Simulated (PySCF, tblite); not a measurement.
# C5H2BrClN radical: geometry, infrared bands and EPR parameters

Aim: predict the infrared bands and EPR parameters of C5H2BrClN radical (`Clc1c[c]c(Br)cn1`).

Programs: tblite 0.8.0 and PySCF 2.14.0, with density-fitted response routines of our own. Each step states its level of theory. These are calculated values for one molecule in the gas phase, unless marked as measured. Atoms are numbered from 0 throughout.

## Step 1: Starting geometry

10 atoms, charge 0, multiplicity 2; geometry from: force field or distance geometry start.

Bonds of the start (Å): Cl0–C1 1.70, C1–C2 1.38, C2–C3 1.38, C3–C4 1.39, C4–Br5 1.88, C4–C6 1.38, C6–N7 1.35, N7–C1 1.36, C2–H8 1.09, C6–H9 1.09.

## Step 2: Optimising the geometry with GFN2-xTB

What the job is given:

```
{"job": {"kind": "relax", "xc": "GFN2-xTB", "basis": "xTB"}, "charge": 0, "multiplicity": 2}
Cl    -2.846800    -1.100200     0.005900
C     -1.274700    -0.441800    -0.008000
C     -1.054800     0.917800    -0.006000
C      0.248200     1.385000    -0.021400
C      1.290700     0.459400     0.002100
Br     3.066800     1.066100    -0.012700
C      0.985400    -0.885900     0.001800
N     -0.275800    -1.361900     0.013600
H     -1.886500     1.616700    -0.014000
H      1.756400    -1.650600     0.016200
```

Launch:

```sh
$ OMP_NUM_THREADS=1 python probes_run.py task.json out
```

One launch serves the whole session: the jobs run in the order shown.

**Question.** This job is followed by: GFN2-xTB harmonic vibrations, gas phase; UKS B3LYP, def2-TZVP-core on Br, pcH-1 on C Cl H N, non-relativistic, mean-field spin-orbit, GIAO. Predict these results of the whole session: strongest single infrared mode (GFN2-xTB); zero-point energy (GFN2-xTB); g(iso) (B3LYP); ⟨S²⟩; largest a(iso); surface potential, least and greatest.

The runs gave:

| quantity | value |
| --- | --- |
| strongest single infrared mode (GFN2-xTB) | 931 cm⁻¹, 175 km/mol |
| zero-point energy (GFN2-xTB) | 33.5 kcal/mol |
| g(iso) (B3LYP) | 2.00113 |
| ⟨S²⟩ | 0.757 (exact 0.75) |
| largest a(iso) | 13C on C3, 441.9 MHz |
| surface potential, least and greatest | -1.27 V and 1.32 V |

The optimisation took 16 steps and gained 0.177 eV; among the close pairs (by a distance rule), C1–N7 changed most, from 1.358 to 1.310 Å. No mode is imaginary among the 24: a minimum at this level. The strongest single mode, at 931 cm⁻¹, is spread over several atoms, N7, C2, C1, C4 among them. Unscaled tight-binding wavenumbers are off by several per cent, some by more. Its intensities can rank the bands wrongly. C3 carries the largest spin population, 0.98 e. The isotropic g lies 1.2 ppt below the free-electron value. The hyperfine terms hold no scalar relativity, which the heavier nuclei need.

Wall time with 10 atoms in the input: PySCF, 5.1 min, on one thread of Arm Neoverse N1. The times give a sense of scale. The hosts were shared, so the times are rough.
